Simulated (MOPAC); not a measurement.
# [C5HF6O2]− (SMILES O=C([CH-]C(=O)C(F)(F)F)C(F)(F)F) at AM1

Aim: the vertical ionisation energy of [C5HF6O2]− at AM1, from 2 runs. 

Program for the calculation: MOPAC 23.2.5.

14 further runs of the same task are left out: 1 that didn't finish, 13 set aside as unsound or not needed.

## Step 1: Starting point

[C5HF6O2]− has 14 atoms, charge -1, and is taken as a singlet. SMILES: `O=C([CH-]C(=O)C(F)(F)F)C(F)(F)F`. The shape was relaxed beforehand at AM1. This is one conformer, not always the lowest.

Bond lengths: O1–C2 1.240 Å, C2–C3 1.398 Å, C3–C4 1.402 Å, C4–O5 1.246 Å, C4–C6 1.578 Å, C6–F7 1.378 Å, C6–F8 1.371 Å, C6–F9 1.371 Å, C2–C10 1.587 Å, C10–F11 1.374 Å, C10–F12 1.374 Å, C10–F13 1.373 Å, C3–H14 1.100 Å. Some angles: O1–C2–C3 132.1°, O1–C2–C10 115.4°, C3–C2–C10 112.5°, C2–C3–C4 127.3°, C3–C4–O5 126.4°, C3–C4–C6 119.1°, O5–C4–C6 114.4°, C4–C6–F7 113.2°, C4–C6–F8 115.4°, C4–C6–F9 115.4°.

## Step 2: Vibrational wavenumbers at AM1

The input, input.mop:

```
AM1 FORCE THERMO(200,600,200) SINGLET CHARGE=-1 AUX(PRECISION=9) THREADS=1
frequencies of C5HF6O2
O=C([CH-]C(=O)C(F)(F)F)C(F)(F)F
O      0.536088 +1    -0.458491 +1     1.517913 +1
C      0.721885 +1    -0.476907 +1     0.292157 +1
C     -0.002410 +1     0.064390 +1    -0.774047 +1
C     -1.190692 +1     0.805976 +1    -0.704536 +1
O     -1.822928 +1     1.281588 +1    -1.666996 +1
C     -1.834317 +1     1.096084 +1     0.707262 +1
F     -2.996973 +1     1.831991 +1     0.631853 +1
F     -2.216020 +1    -0.012017 +1     1.419114 +1
F     -1.059399 +1     1.830548 +1     1.567726 +1
C      2.018993 +1    -1.254924 +1    -0.188848 +1
F      1.775623 +1    -2.324514 +1    -1.016532 +1
F      2.921283 +1    -0.493588 +1    -0.892049 +1
F      2.771846 +1    -1.794681 +1     0.824412 +1
H      0.390463 +1    -0.100682 +1    -1.788108 +1
```

On the command line:

```sh
mopac input.mop
```

input.out:

```text
MOPAC v23.2.5
AM1 CALCULATION RESULTS

 *  AM1        - The AM1 Hamiltonian to be used
 *  SINGLET    - SPIN STATE DEFINED AS A SINGLET
 *
 *
 *
 *                 CHARGE ON SYSTEM = -1
 *
 *
 *
 *  FORCE      - FORCE CALCULATION SPECIFIED
 *  THREADS=1  - MULTI-THREADING NOT USED
 *  AUX        - OUTPUT AUXILIARY INFORMATION
 *  THERMO     - THERMODYNAMIC QUANTITIES TO BE CALCULATED
AM1 FORCE THERMO(200,600,200) SINGLET CHARGE=-1 AUX(PRECISION=9) THREADS=1
 frequencies of C5HF6O2
 O=C([CH-]C(=O)C(F)(F)F)C(F)(F)F
   ATOM   CHEMICAL          X               Y               Z
  NUMBER   SYMBOL      (ANGSTROMS)     (ANGSTROMS)     (ANGSTROMS)

     1       O          0.53608800  *  -0.45849100  *   1.51791300  *
     2       C          0.72188500  *  -0.47690700  *   0.29215700  *
     3       C         -0.00241000  *   0.06439000  *  -0.77404700  *
[... 10 lines of this table left out ...]
    14       H          0.39046300  *  -0.10068200  *  -1.78810800  *

          CARTESIAN COORDINATES

    NO.       ATOM           X           Y           Z

     1         O          0.5361     -0.4585      1.5179
     2         C          0.7219     -0.4769      0.2922
     3         C         -0.0024      0.0644     -0.7740
[... 10 lines of this table left out ...]
    14         H          0.3905     -0.1007     -1.7881

           Empirical Formula: C5 H O2 F6  =    14 atoms

      MOLECULAR POINT GROUP   :   Cs

 SINGLET STATE CALCULATION

      RHF CALCULATION, NO. OF DOUBLY OCCUPIED LEVELS = 38

          HEAT OF FORMATION =    -429.557626 KCALS/MOLE

          CARTESIAN COORDINATE DERIVATIVES

   NUMBER  ATOM         X            Y            Z

     1       O     -0.000465     0.003050    -0.003082
     2       C     -0.000057    -0.001502     0.001807
     3       C      0.000686    -0.000288    -0.001420
[... 10 lines of this table left out ...]
    14       H      0.000562     0.001241     0.000742

 DIPOLE           X         Y         Z       TOTAL
 POINT-CHG.    -6.070    -5.367     0.004     8.102
 HYBRID        -0.078    -0.537    -0.001     0.543
 SUM           -6.148    -5.904     0.004     8.524

          GRADIENT NORM =   0.01084

          MOLECULAR WEIGHT =  207.05

          ROTATIONAL CONSTANTS IN CM(-1)

          A =    0.05425946   B =    0.01391629   C =    0.01255418

           PRINCIPAL MOMENTS OF INERTIA IN UNITS OF 10**(-40)*GRAM-CM**2

          A =      515.9055   B =     2011.5094   C =     2229.7559

          ORIENTATION OF MOLECULE IN FORCE CALCULATION

    NO.       ATOM         X         Y         Z

     1          O      -1.2414   -0.8707    0.0009
     2          C      -0.0015   -0.8707    0.0009
     3          C       0.9360    0.1664    0.0009
[... 10 lines of this table left out ...]
    14          H       1.9998   -0.1132    0.0014

    FIRST DERIVATIVES WILL BE USED IN THE CALCULATION OF SECOND DERIVATIVES

          ESTIMATED TIME TO COMPLETE CALCULATION =        0.98 SECONDS

    FOR POINT-GROUP Cs   THERE ARE   2 UNIQUE SYMMETRY FUNCTIONS.

 STEP:   1 TIME =     0.01 SECS, INTEGRAL =      0.01 TIME LEFT: 172799.98
 STEP:   2 TIME =     0.02 SECS, INTEGRAL =      0.03 TIME LEFT: 172799.96
 STEP:   3 TIME =     0.01 SECS, INTEGRAL =      0.04 TIME LEFT: 172799.95
 STEP:   4 TIME =     0.02 SECS, INTEGRAL =      0.05 TIME LEFT: 172799.93
 STEP:   5 TIME =     0.01 SECS, INTEGRAL =      0.07 TIME LEFT: 172799.92
 STEP:   6 TIME =     0.01 SECS, INTEGRAL =      0.08 TIME LEFT: 172799.91
 STEP:   7 TIME =     0.01 SECS, INTEGRAL =      0.09 TIME LEFT: 172799.90
 STEP:   8 TIME =     0.02 SECS, INTEGRAL =      0.11 TIME LEFT: 172799.88
 STEP:   9 TIME =     0.01 SECS, INTEGRAL =      0.12 TIME LEFT: 172799.87
 STEP:  10 TIME =     0.01 SECS, INTEGRAL =      0.13 TIME LEFT: 172799.86
 STEP:  11 TIME =     0.01 SECS, INTEGRAL =      0.14 TIME LEFT: 172799.85
 STEP:  12 TIME =     0.01 SECS, INTEGRAL =      0.15 TIME LEFT: 172799.84
 STEP:  13 TIME =     0.01 SECS, INTEGRAL =      0.16 TIME LEFT: 172799.82
 STEP:  14 TIME =     0.02 SECS, INTEGRAL =      0.18 TIME LEFT: 172799.81
 STEP:  15 TIME =     0.01 SECS, INTEGRAL =      0.19 TIME LEFT: 172799.80
 STEP:  16 TIME =     0.01 SECS, INTEGRAL =      0.20 TIME LEFT: 172799.79
 STEP:  17 TIME =     0.01 SECS, INTEGRAL =      0.21 TIME LEFT: 172799.77
 STEP:  18 TIME =     0.01 SECS, INTEGRAL =      0.23 TIME LEFT: 172799.76
 STEP:  19 TIME =     0.01 SECS, INTEGRAL =      0.24 TIME LEFT: 172799.75
 STEP:  20 TIME =     0.01 SECS, INTEGRAL =      0.25 TIME LEFT: 172799.74
 STEP:  21 TIME =     0.01 SECS, INTEGRAL =      0.26 TIME LEFT: 172799.73
 STEP:  22 TIME =     0.01 SECS, INTEGRAL =      0.27 TIME LEFT: 172799.71
 STEP:  23 TIME =     0.01 SECS, INTEGRAL =      0.29 TIME LEFT: 172799.70
 STEP:  24 TIME =     0.01 SECS, INTEGRAL =      0.30 TIME LEFT: 172799.69
 STEP:  25                       INTEGRAL =      0.30 TIME LEFT: 172799.69
 STEP:  26                       INTEGRAL =      0.30 TIME LEFT: 172799.69
 STEP:  27                       INTEGRAL =      0.30 TIME LEFT: 172799.69
 STEP:  28 TIME =     0.01 SECS, INTEGRAL =      0.31 TIME LEFT: 172799.68
 STEP:  29 TIME =     0.01 SECS, INTEGRAL =      0.32 TIME LEFT: 172799.67
[... 43 lines left out ...]
          HEAT OF FORMATION =    -429.557626 KCALS/MOLE
[... 55 lines left out ...]
           MASS-WEIGHTED COORDINATE ANALYSIS (NORMAL COORDINATES)
[... 55 lines left out ...]
 TRANSITION DIPOLE   0.3105         C  2 -- C 10          +9.9% (536.2%)      0.0%
[... 7 lines left out ...]
 TRANSITION DIPOLE   0.1123         F 12 -- F 13         +12.5% (318.0%)      0.0%
[... 7 lines left out ...]
 TRANSITION DIPOLE   0.1703         C  2 -- C  3         +14.1% (299.4%)      0.0%
[... 7 lines left out ...]
 TRANSITION DIPOLE   0.3334         C  2 -- C  3         +12.8% (422.4%)      0.1%
[... 7 lines left out ...]
 TRANSITION DIPOLE   0.3648         C  2 -- C  3         +23.3% (215.9%)      0.0%
[... 7 lines left out ...]
 TRANSITION DIPOLE   0.1904         C  2 -- C  3         +21.3% (275.3%)      0.1%
[... 7 lines left out ...]
 TRANSITION DIPOLE   0.2543         C  6 -- F  7         +12.1% (109.5%)      0.0%
[... 7 lines left out ...]
 TRANSITION DIPOLE   0.7737         C  3 -- C  4         +11.4% (122.3%)      1.0%
[... 7 lines left out ...]
 TRANSITION DIPOLE   0.4286         C 10 -- F 11          +9.6% ( 75.5%)      0.6%
[... 7 lines left out ...]
 TRANSITION DIPOLE   0.2811         F 11 -- F 13         +15.6% ( 96.3%)      7.6%
[... 7 lines left out ...]
 TRANSITION DIPOLE   0.1618         C  4 -- C  6         +12.7% ( 54.3%)     27.0%
[... 7 lines left out ...]
 TRANSITION DIPOLE   0.5536         C  2 -- C  3         +13.3% ( 75.9%)      0.0%
[... 7 lines left out ...]
 TRANSITION DIPOLE   1.0526         C  2 -- C  3         +15.3% (101.6%)     52.2%
[... 7 lines left out ...]
 TRANSITION DIPOLE   0.2521         F  7 -- F  9         +10.5% ( 72.8%)     75.6%
[... 7 lines left out ...]
 TRANSITION DIPOLE   1.3880         F 11 -- F 13         +10.6% ( 74.1%)     75.5%
[... 7 lines left out ...]
 TRANSITION DIPOLE   1.5382         F 12 -- F 13         +15.2% (100.1%)     38.6%
[... 7 lines left out ...]
 TRANSITION DIPOLE   0.6900         C  3 -- C  4         +11.9% ( 87.5%)      0.2%
[... 7 lines left out ...]
 TRANSITION DIPOLE   1.7142         C  2 -- C  3         +12.7% ( 83.3%)      0.5%
[... 7 lines left out ...]
 TRANSITION DIPOLE   0.2025         C  4 -- C  6         +14.1% ( 56.2%)      0.0%
[... 7 lines left out ...]
 TRANSITION DIPOLE   2.3696         C 10 -- F 13         +11.9% ( 74.5%)      4.4%
[... 7 lines left out ...]
 TRANSITION DIPOLE   0.1606         O  1 -- C  2         +16.1% ( 63.8%)      0.0%
[... 7 lines left out ...]
 TRANSITION DIPOLE   0.4656         C  2 -- C  3         +12.0% ( 67.7%)      1.6%
[... 7 lines left out ...]
 TRANSITION DIPOLE   1.3131         C  3 -- C  4         +19.7% ( 54.6%)      0.0%
[... 7 lines left out ...]
 TRANSITION DIPOLE   3.2002         C  2 -- C  3         +19.9% ( 79.6%)      0.0%
[... 5 lines left out ...]
 VIBRATION         25   14A'          ATOM PAIR      ENERGY CONTRIBUTION    RADIAL
 FREQUENCY          1250.84         C  3 -- H 14         +34.1% ( 75.5%)     15.2%
 TRANSITION DIPOLE   0.3057         C  2 -- C  3         +20.8% ( 59.0%)     94.2%
 TRAVEL (Ang.)       0.2194         C  3 -- C  4         +14.8% ( 49.7%)     34.7%
 REDUCED MASS        1.1201         O  1 -- C  2         +13.8% ( 48.0%)     37.4%
 EFFECTIVE MASS      7.8846
 FORCE CONSTANT      1.0326

 VIBRATION         26   15A'          ATOM PAIR      ENERGY CONTRIBUTION    RADIAL
 FREQUENCY          1349.74         C  3 -- H 14         +20.6% ( 60.4%)     12.8%
 TRANSITION DIPOLE   1.1736         C  3 -- C  4         +19.3% ( 58.4%)     44.6%
 TRAVEL (Ang.)       0.2013         C  4 -- O  5         +12.0% ( 46.1%)      6.3%
 REDUCED MASS        1.2328         C  4 -- C  6         +11.8% ( 45.8%)     47.2%
 EFFECTIVE MASS      8.7943
 FORCE CONSTANT      1.3233

 VIBRATION         27   16A'          ATOM PAIR      ENERGY CONTRIBUTION    RADIAL
 FREQUENCY          1400.39         C 10 -- F 12         +19.2% ( 70.5%)     44.8%
 TRANSITION DIPOLE   2.5536         C 10 -- F 11         +19.2% ( 70.5%)     44.6%
 TRAVEL (Ang.)       0.1117         C 10 -- F 13         +19.0% ( 70.2%)     42.8%
 REDUCED MASS        3.8620         C  2 -- C 10         +15.1% ( 62.5%)     99.9%
 EFFECTIVE MASS     14.2252
 FORCE CONSTANT      4.4623

 VIBRATION         28   17A'          ATOM PAIR      ENERGY CONTRIBUTION    RADIAL
 FREQUENCY          1408.39         C  6 -- F  7         +17.9% ( 66.5%)     57.3%
 TRANSITION DIPOLE   0.5084         C  4 -- C  6         +16.7% ( 64.1%)     96.7%
 TRAVEL (Ang.)       0.1313         C  6 -- F  8         +15.4% ( 61.6%)     34.4%
 REDUCED MASS        2.7775         C  6 -- F  9         +15.4% ( 61.6%)     34.5%
 EFFECTIVE MASS     12.8574
 FORCE CONSTANT      3.2460

 VIBRATION         29   12A"          ATOM PAIR      ENERGY CONTRIBUTION    RADIAL
 FREQUENCY          1467.44         C 10 -- F 12         +28.6% ( 86.5%)     79.3%
 TRANSITION DIPOLE   3.3032         C 10 -- F 11         +28.6% ( 86.5%)     80.7%
 TRAVEL (Ang.)       0.0834         C  2 -- C 10         +19.0% ( 70.5%)      0.0%
 REDUCED MASS        6.6126         C 10 -- F 13         +18.9% ( 70.2%)      0.0%
 EFFECTIVE MASS     13.9787
 FORCE CONSTANT      8.3897

 VIBRATION         30   18A'          ATOM PAIR      ENERGY CONTRIBUTION    RADIAL
 FREQUENCY          1473.13         C  6 -- F  7         +29.1% ( 89.2%)     86.3%
 TRANSITION DIPOLE   2.4094         C  6 -- F  9         +22.7% ( 78.9%)     42.9%
 TRAVEL (Ang.)       0.0828         C  6 -- F  8         +22.7% ( 78.9%)     43.0%
 REDUCED MASS        6.6787         C  4 -- C  6         +19.2% ( 72.6%)      2.9%
 EFFECTIVE MASS     13.8457
 FORCE CONSTANT      8.5393

 VIBRATION         31   13A"          ATOM PAIR      ENERGY CONTRIBUTION    RADIAL
 FREQUENCY          1484.91         C  6 -- F  8         +28.6% ( 86.6%)     80.7%
 TRANSITION DIPOLE   3.6113         C  6 -- F  9         +28.6% ( 86.6%)     80.8%
 TRAVEL (Ang.)       0.0826         C  4 -- C  6         +19.2% ( 70.9%)      0.0%
 REDUCED MASS        6.6542         C  6 -- F  7         +19.0% ( 70.5%)      0.0%
 EFFECTIVE MASS     13.9507
 FORCE CONSTANT      8.6446

 VIBRATION         32   19A'          ATOM PAIR      ENERGY CONTRIBUTION    RADIAL
 FREQUENCY          1492.00         C 10 -- F 13         +30.5% ( 91.4%)     92.3%
 TRANSITION DIPOLE   2.5385         C 10 -- F 11         +21.6% ( 77.0%)     35.6%
 TRAVEL (Ang.)       0.0821         C 10 -- F 12         +21.6% ( 77.0%)     37.5%
 REDUCED MASS        6.7098         C  2 -- C 10         +19.3% ( 72.7%)      0.6%
 EFFECTIVE MASS     13.7521
 FORCE CONSTANT      8.8002

 VIBRATION         33   20A'          ATOM PAIR      ENERGY CONTRIBUTION    RADIAL
 FREQUENCY          1620.24         C  3 -- C  4         +30.6% ( 80.2%)     98.5%
 TRANSITION DIPOLE   6.2418         C  2 -- C  3         +30.2% ( 79.7%)     68.8%
 TRAVEL (Ang.)       0.0895         C  3 -- H 14         +24.0% ( 71.1%)      0.0%
 REDUCED MASS        5.1948         C  4 -- O  5          +5.0% ( 32.3%)     42.8%
 EFFECTIVE MASS     12.2314
 FORCE CONSTANT      8.0348

 VIBRATION         34   21A'          ATOM PAIR      ENERGY CONTRIBUTION    RADIAL
 FREQUENCY          1972.34         C  4 -- O  5         +38.0% ( 86.4%)     98.9%
 TRANSITION DIPOLE  11.1552         C  3 -- C  4         +20.2% ( 63.0%)     59.9%
 TRAVEL (Ang.)       0.0893         C  4 -- C  6         +17.2% ( 58.1%)      3.9%
 REDUCED MASS        4.2832         O  1 -- C  2         +11.1% ( 46.6%)     99.3%
 EFFECTIVE MASS     13.2432
 FORCE CONSTANT      9.8172

 VIBRATION         35   22A'          ATOM PAIR      ENERGY CONTRIBUTION    RADIAL
 FREQUENCY          2045.29         O  1 -- C  2         +38.6% ( 84.6%)     98.1%
 TRANSITION DIPOLE   3.4298         C  2 -- C  3         +20.5% ( 61.7%)     67.3%
 TRAVEL (Ang.)       0.0865         C  2 -- C 10         +18.4% ( 58.3%)      3.4%
 REDUCED MASS        4.4075         C  4 -- O  5         +11.4% ( 45.9%)     97.4%
 EFFECTIVE MASS     13.1682
 FORCE CONSTANT     10.8631

 VIBRATION         36   23A'          ATOM PAIR      ENERGY CONTRIBUTION    RADIAL
 FREQUENCY          3189.63         C  3 -- H 14         +98.1% (100.0%)    100.0%
 TRANSITION DIPOLE   0.4084         C  3 -- C  4          +0.9% (  9.8%)     15.5%
 TRAVEL (Ang.)       0.1508         C  2 -- C  3          +0.9% (  9.8%)     20.6%
 REDUCED MASS        0.9300
 EFFECTIVE MASS      1.4039
 FORCE CONSTANT      5.5744

      SYMMETRY NUMBER FOR POINT-GROUP Cs  =  1

          SYSTEM IS A GROUND STATE

 O=C([CH-]C(=O)C(F)(F)F)C(F)(F)F
 frequencies of C5HF6O2

          MOLECULE IS NOT LINEAR

          THERE ARE 36 GENUINE VIBRATIONS IN THIS SYSTEM
          THIS THERMODYNAMICS CALCULATION IS LIMITED TO
          MOLECULES WHICH HAVE NO INTERNAL ROTATIONS

                    CALCULATED THERMODYNAMIC PROPERTIES
                                          *
   TEMP. (K)   PARTITION FUNCTION   H.O.F.    ENTHALPY  HEAT CAPACITY ENTROPY
                                   KCAL/MOL   CAL/MOLE    CAL/K/MOL  CAL/K/MOL

 298.00  VIB.     0.2769D+05                  5659.0379    33.9577    39.3167
         ROT.     0.1716D+07                   888.2803     2.9808    31.5081
         INT.     0.4751D+11                  6547.3182    36.9385    70.8248
[... 19 lines of this table left out ...]
         TOT.                     -414.088   23497.2815    58.6771   147.8734

   *: NOTE: HEATS OF FORMATION ARE RELATIVE TO THE
            ELEMENTS IN THEIR STANDARD STATE AT 298K
              (=  Standard Enthalpy of Formation).

            Hvib:  Zero-point energy is not included.
                   frequencies of less than zero cm-1 are not included.
            Hrot = (3/2)RT
            Htra = (3/2)RT + pV = (5/2)RT

            Heat capacity is Cp, not Cv

           FORCE CONSTANT IN CARTESIAN COORDINATES (Millidynes/A)

    ATOM   CHEMICAL       X               Y               Z
   NUMBER   SYMBOL  FORCE CONSTANT  FORCE CONSTANT  FORCE CONSTANT

      1       O       16.416426        1.236419        0.383173
      2       C       18.922867        8.641748        3.027808
      3       C       10.978567       13.419952        1.778156
[... 10 lines of this table left out ...]
     14       H        5.356770        1.263336        0.284489

 *                    *
 * JOB ENDED NORMALLY *
 *                    *

 TOTAL JOB TIME:             0.51 SECONDS

 == MOPAC DONE ==
```

Run time: 0.54 s. Hardware: 1 thread of AMD EPYC 7R43 (Zen 3), shared host.

[end of part 1 of 2]
